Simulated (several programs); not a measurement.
**Many methods on one cell: SiS2 (2H monolayer)**

A free-standing 2H monolayer of SiS2, relaxed with r2SCAN in the unnamed code, was computed with several methods. The sheet's in-plane cell has a = 3.230 Å, b = 3.230 Å (γ = 120.0°), and its outermost atoms lie 2.89 Å apart along the normal. Around Si lie 6 S at 2.36 Å; around S lie 3 Si at 2.36 Å. Spin-unpolarised throughout. Whether this structure exists isn't addressed.

```xyz
3
Lattice="3.2304 0.0000 0.0000 -1.6152 2.7976 0.0000 0.0000 0.0000 29.3694" Properties=species:S:1:pos:R:3 pbc="T T F"
Si    0.0000    1.8650    9.0000
S     1.6152    0.9325   10.4474
S     1.6152    0.9325    7.5526
```
Periodic in the plane only; c spans the vacuum.

Gaps and times are for a single point on this cell. Times are rough, from shared hosts (AMD EPYC 7R13 Processor; Arm Neoverse N1; NVIDIA H100 80GB HBM3), and each method has its own mesh and cell size. PM6 (MOPAC), PM7 (MOPAC), GFN1-xTB (tblite), GFN2-xTB (tblite) treat a cluster of cells at its zone centre, which samples few k points: where these miss a band edge, the gap comes out too large for that reason alone. Gaps from k meshes are read at a limited set of points (mesh, symmetry points, PBE's band edges), so each method's own least gap may be somewhat smaller. xTB and the PM methods were fitted mostly to molecules, and can miss a solid's gap by electronvolts. Minimal bases can be far off for gaps. Times of the plane-wave ladder aren't listed, since it ran on unlike processors and cards. GLLB-SC's gap includes the derivative discontinuity. d marks a direct gap, i an indirect one (no mark: not told apart), a dash a value that wasn't computed or didn't pass its checks.

```csv
method,kind,gap (eV),atoms computed,processor time
GFN1-xTB (tblite),tight binding,3.89,cluster,–
GFN2-xTB (tblite),tight binding,2.12,cluster,–
light PBE (260 eV and a coarse mesh),light plane-wave,0.18 i,3,4 s
PM7 (MOPAC),semi-empirical,4.93,cluster,–
PM6 (MOPAC),semi-empirical,5.70,cluster,–
PBE/single zeta (GPAW),small basis,0.40 i,3,–
LDA,semilocal,0.04 i,3,–
PBE,semilocal,0.18 i,3,–
Hartree-Fock,exact exchange,6.55 i,3,–
r2SCAN0,hybrid,1.79 i,3,–
HSE06,hybrid,0.91 i,3,–
PBE0,hybrid,1.62 i,3,–
r2SCAN,semilocal,0.47 i,3,–
GLLB-SC (GPAW),model potential,0.84,3,–
```

Against HSE06 (0.91 eV) and with closed or daggered gaps left aside, the nearest gap at the points sampled is that of GLLB-SC (GPAW) (-0.07 eV) and the farthest that of Hartree-Fock (+5.64 eV). HSE06 is only a yardstick of convenience, and nearness to it can be luck.
